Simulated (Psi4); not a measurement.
# C2H4BrCl (1-bromo-1-chloroethane) at PBE/cc-pVDZ

Aim: the energy change on altering one bond length of C2H4BrCl (1-bromo-1-chloroethane) at PBE/cc-pVDZ, from 2 runs. 

The results are computed with Psi4 1.11.

7 further runs of the same task are left out: 6 that didn't finish, 1 set aside as unsound or not needed.

## 1. The structure to begin with

The species is C2H4BrCl (8 atoms), meant as a singlet with charge 0. As SMILES, `CC(Cl)Br`. The coordinates come from a PBE0-D4/def2-TZVP relaxation.

Bond lengths: C1–C2 1.503 Å, C2–Cl3 1.770 Å, C2–Br4 1.948 Å, C1–H5 1.090 Å, C1–H6 1.091 Å, C1–H7 1.092 Å, C2–H8 1.086 Å. Some angles: C1–C2–Cl3 111.2°, C1–C2–Br4 110.6°, Cl3–C2–Br4 110.6°, C1–C2–H8 112.9°, Cl3–C2–H8 106.6°, Br4–C2–H8 104.7°, C2–C1–H5 110.7°, C2–C1–H6 109.8°, C2–C1–H7 109.4°, H5–C1–H6 109.0°.

## 2. A single-point energy at PBE/cc-pVDZ

c2h4brcl.xyz

```xyz
8
C2H4BrCl
C      0.165300     0.812500     0.022800
C     -0.091600    -0.665200     0.116100
Cl     1.308100    -1.595600    -0.439400
Br    -1.682700    -1.150500    -0.897800
H      0.352400     1.105700    -1.010200
H     -0.699500     1.363100     0.396600
H      1.039500     1.067300     0.626000
H     -0.299600    -0.994300     1.130100
```

job.py

```python
import psi4

psi4.set_memory(1600000000)
psi4.set_num_threads(1)
psi4.set_output_file('output.dat', False)

with open('c2h4brcl.xyz') as f:
    atoms = ''.join(f.readlines()[2:])
molecule = psi4.geometry('0 1\n' + atoms + 'symmetry c1')

psi4.set_options({
    'basis': 'cc-pVDZ',
    'puream': True,
    'e_convergence': 1e-09,
    'd_convergence': 1e-08,
    'scf_type': 'pk',
    'dft_radial_points': 99,
    'dft_spherical_points': 590,
})

e, wfn = psi4.energy('pbe', molecule=molecule, return_wfn=True)
print('E =', round(e, 9))
for k, v in sorted(psi4.core.scalar_variables().items()):
    print(f'{k:45s} {v:18.10f}')
```

The run is started by

```sh
python job.py
```

output.dat:

```text
[...]
  Running in c1 symmetry.
[...]
  Nuclear repulsion =  318.354949500093767
[...]
  Multiplicity = 1
[...]
  Nalpha       = 34
  Nbeta        = 34
[...]
    Number of basis functions: 93
[...]
   @RKS iter   1: -3111.87982187531316   -1.13137e+00   9.83040e-03 DIIS/ADIIS
[...]
   @RKS iter  12: -3112.26879058434315   -7.27596e-12   8.81050e-09 DIIS
[...]
    Orbital Energies [Eh]
    ---------------------
    Doubly Occupied:
       1A   -481.024522     2A   -100.677889     3A    -61.835754
       4A    -55.751156     5A    -55.747128     6A    -55.747038
       7A    -10.008950     8A     -9.916132     9A     -9.179002
      10A     -8.422046    11A     -7.004240    12A     -6.992352
      13A     -6.991899    14A     -6.300719    15A     -6.286609
      16A     -6.286286    17A     -2.498414    18A     -2.494904
      19A     -2.494660    20A     -2.484199    21A     -2.484198
      22A     -0.818622    23A     -0.722492    24A     -0.674766
      25A     -0.554514    26A     -0.441400    27A     -0.420506
      28A     -0.393651    29A     -0.350239    30A     -0.343078
      31A     -0.277257    32A     -0.270532    33A     -0.247523
      34A     -0.245212
[...]
  @RKS Final Energy: -3112.26879058434315
   => Energetics <=
    Nuclear Repulsion Energy =            318.3549495000937668
    One-Electron Energy =               -4956.4280949716521718
    Two-Electron Energy =                1657.0117685192233239
    DFT Exchange-Correlation Energy =    -131.2074136320077571
    Empirical Dispersion Energy =           0.0000000000000000
    VV10 Nonlocal Energy =                  0.0000000000000000
    Total Energy =                      -3112.2687905843431508
[...]
 Multipole Moments:
 ------------------------------------------------------------------------------------
     Multipole            Electronic (a.u.)      Nuclear  (a.u.)        Total (a.u.)
 ------------------------------------------------------------------------------------
 L = 1.  Multiply by 2.5417464519 to convert [e a0] to [Debye]
 Dipole X            :         -9.9146089            9.9704151            0.0558062
 Dipole Y            :         -7.3544607            7.9326166            0.5781558
 Dipole Z            :         -5.2704591            5.7524128            0.4819537
 Magnitude           :                                                    0.7547568
[...]
```

The script printed:

```text
E = -3112.268790584
CURRENT ENERGY                                  -3112.2687905843
CURRENT REFERENCE ENERGY                        -3112.2687905843
DD SOLVATION ENERGY                                 0.0000000000
DFT FUNCTIONAL TOTAL ENERGY                     -3112.2687905843
DFT TOTAL ENERGY                                -3112.2687905843
DFT VV10 ENERGY                                     0.0000000000
DFT XC ENERGY                                    -131.2074136320
GRID ELECTRONS ALPHA                               34.0000005218
GRID ELECTRONS BETA                                34.0000005218
GRID ELECTRONS TOTAL                               68.0000010435
NUCLEAR REPULSION ENERGY                          318.3549495001
ONE-ELECTRON ENERGY                             -4956.4280949717
PCM POLARIZATION ENERGY                             0.0000000000
PE ENERGY                                           0.0000000000
SCF ITERATION ENERGY                            -3112.2687905843
SCF ITERATIONS                                     12.0000000000
SCF TOTAL ENERGY                                -3112.2687905843
TWO-ELECTRON ENERGY                              1657.0117685192
XC GRID RADIAL POINTS                              99.0000000000
XC GRID SPHERICAL POINTS                          590.0000000000
XC GRID TOTAL POINTS                           433092.0000000000
```

It took 36 s on 1 thread of Intel Xeon Platinum 8488C (Sapphire Rapids), shared host; peak memory 1.1 GiB.

## 3. The distorted shape: energy and forces at PBE/cc-pVDZ

calc.in

```
memory 1600 MB

molecule {
  0 1
  C
  C 1 r2
  Cl 2 r3 1 a3
  Br 2 r4 3 a4 1 d4
  H 1 r5 2 a5 3 d5
  H 1 r6 5 a6 2 d6
  H 1 r7 5 a7 6 d7
  H 2 r8 3 a8 4 d8

  r2 = 3.3061
  r3 = 1.770137
  a3 = 111.2343
  r4 = 1.948104
  a4 = 110.58267
  d4 = 123.34064
  r5 = 1.089982
  a5 = 110.65212
  d5 = 61.25195
  r6 = 1.091222
  a6 = 108.96274
  d6 = -120.86648
  r7 = 1.092245
  a7 = 108.85945
  d7 = -118.89541
  r8 = 1.086171
  a8 = 106.56689
  d8 = 113.25176
  symmetry c1
}

set globals {
  basis                cc-pVDZ
  puream               true
  e_convergence        1e-09
  d_convergence        1e-08
  scf_type             pk
  dft_radial_points    99
  dft_spherical_points 590
}

e, wfn = gradient("pbe", return_wfn=True)
oeprop(wfn, "DIPOLE", "MAYER_INDICES", "WIBERG_LOWDIN_INDICES", title="PBE")
```

The run is started by

```sh
psi4 -i calc.in -o calc.out -n 1
```

calc.out, shortened:

```text
[...]
  Running in c1 symmetry.
[...]
  Nuclear repulsion =  279.062256118953144
[...]
  Multiplicity = 1
[...]
  Nalpha       = 34
  Nbeta        = 34
[...]
    Number of basis functions: 93
[...]
   @RKS iter   1: -3111.31964350012959   -1.08789e+00   1.15266e-02 ADIIS/DIIS
[...]
   @RKS iter  18: -3112.09427669532715   -1.06866e-10   8.74945e-09 DIIS
[...]
  @RKS Final Energy: -3112.09427669532715
   => Energetics <=
    Nuclear Repulsion Energy =            279.0622561189531439
    One-Electron Energy =               -4877.3556243830480526
    Two-Electron Energy =                1617.1830663771852414
    DFT Exchange-Correlation Energy =    -130.9839748084172584
    Empirical Dispersion Energy =           0.0000000000000000
    VV10 Nonlocal Energy =                  0.0000000000000000
    Total Energy =                      -3112.0942766953271530
[...]
  -Total Gradient:
     Atom            X                  Y                   Z
    ------   -----------------  -----------------  -----------------
       1       -0.002863542512    -0.000389473849     0.013331688404
       2        0.022339822540     0.010786752198    -0.006952989092
       3       -0.001698735837    -0.002886670070     0.010881168194
       4       -0.003683724088     0.000950385055     0.009949350833
       5        0.014845648919     0.007964645794    -0.012013726114
       6       -0.000352449034    -0.015579717271    -0.011729748065
       7       -0.012668704240     0.007626913847    -0.011884278639
       8       -0.015916978599    -0.008459606770     0.008425388239
[...]
 Multipole Moments:
 ------------------------------------------------------------------------------------
     Multipole            Electronic (a.u.)      Nuclear  (a.u.)        Total (a.u.)
 ------------------------------------------------------------------------------------
 L = 1.  Multiply by 2.5417464519 to convert [e a0] to [Debye]
 Dipole X            :         -8.6894328            8.9641553            0.2747225
 Dipole Y            :          5.7669309           -5.6027388            0.1641921
 Dipole Z            :         15.0201471          -15.2868944           -0.2667473
 Magnitude           :                                                    0.4166361
[...]
```

Wall time 83 s (1 thread of Intel Xeon Platinum 8488C (Sapphire Rapids), shared host); peak memory 1 GiB.

## 4. Outcome

At PBE/cc-pVDZ:

| quantity | value |
| --- | --- |
| first shape: total energy | -3112.26879 Eh |
| first shape: dipole moment | 1.92 D |
| first shape: HOMO energy | -6.67 eV |
| first shape: LUMO energy | -1.35 eV |
| first shape: HOMO–LUMO gap | 5.32 eV |
| distorted shape: total energy | -3112.09428 Eh |
| distorted shape: dipole moment | 1.06 D |
| distorted shape: HOMO energy | -5.43 eV |
| distorted shape: LUMO energy | -4.51 eV |
| distorted shape: HOMO–LUMO gap | 0.92 eV |
| distorted shape: largest force on an atom | 1.325 eV/Å |
| energy change with the C1–C2 bond stretched from 1.503 to 3.306 Å | 4.749 eV |

In words: One bond (distorted shape) is far stretched, which a spin-restricted single reference describes badly; a broken-symmetry solution may lie lower. With the C1–C2 bond stretched from 1.503 to 3.306 Å the energy rises by 4.75 eV (458 kJ/mol). The first shape isn't relaxed at this level, so the change isn't measured from a minimum. A restricted reference can't describe the breaking bond well at this length.
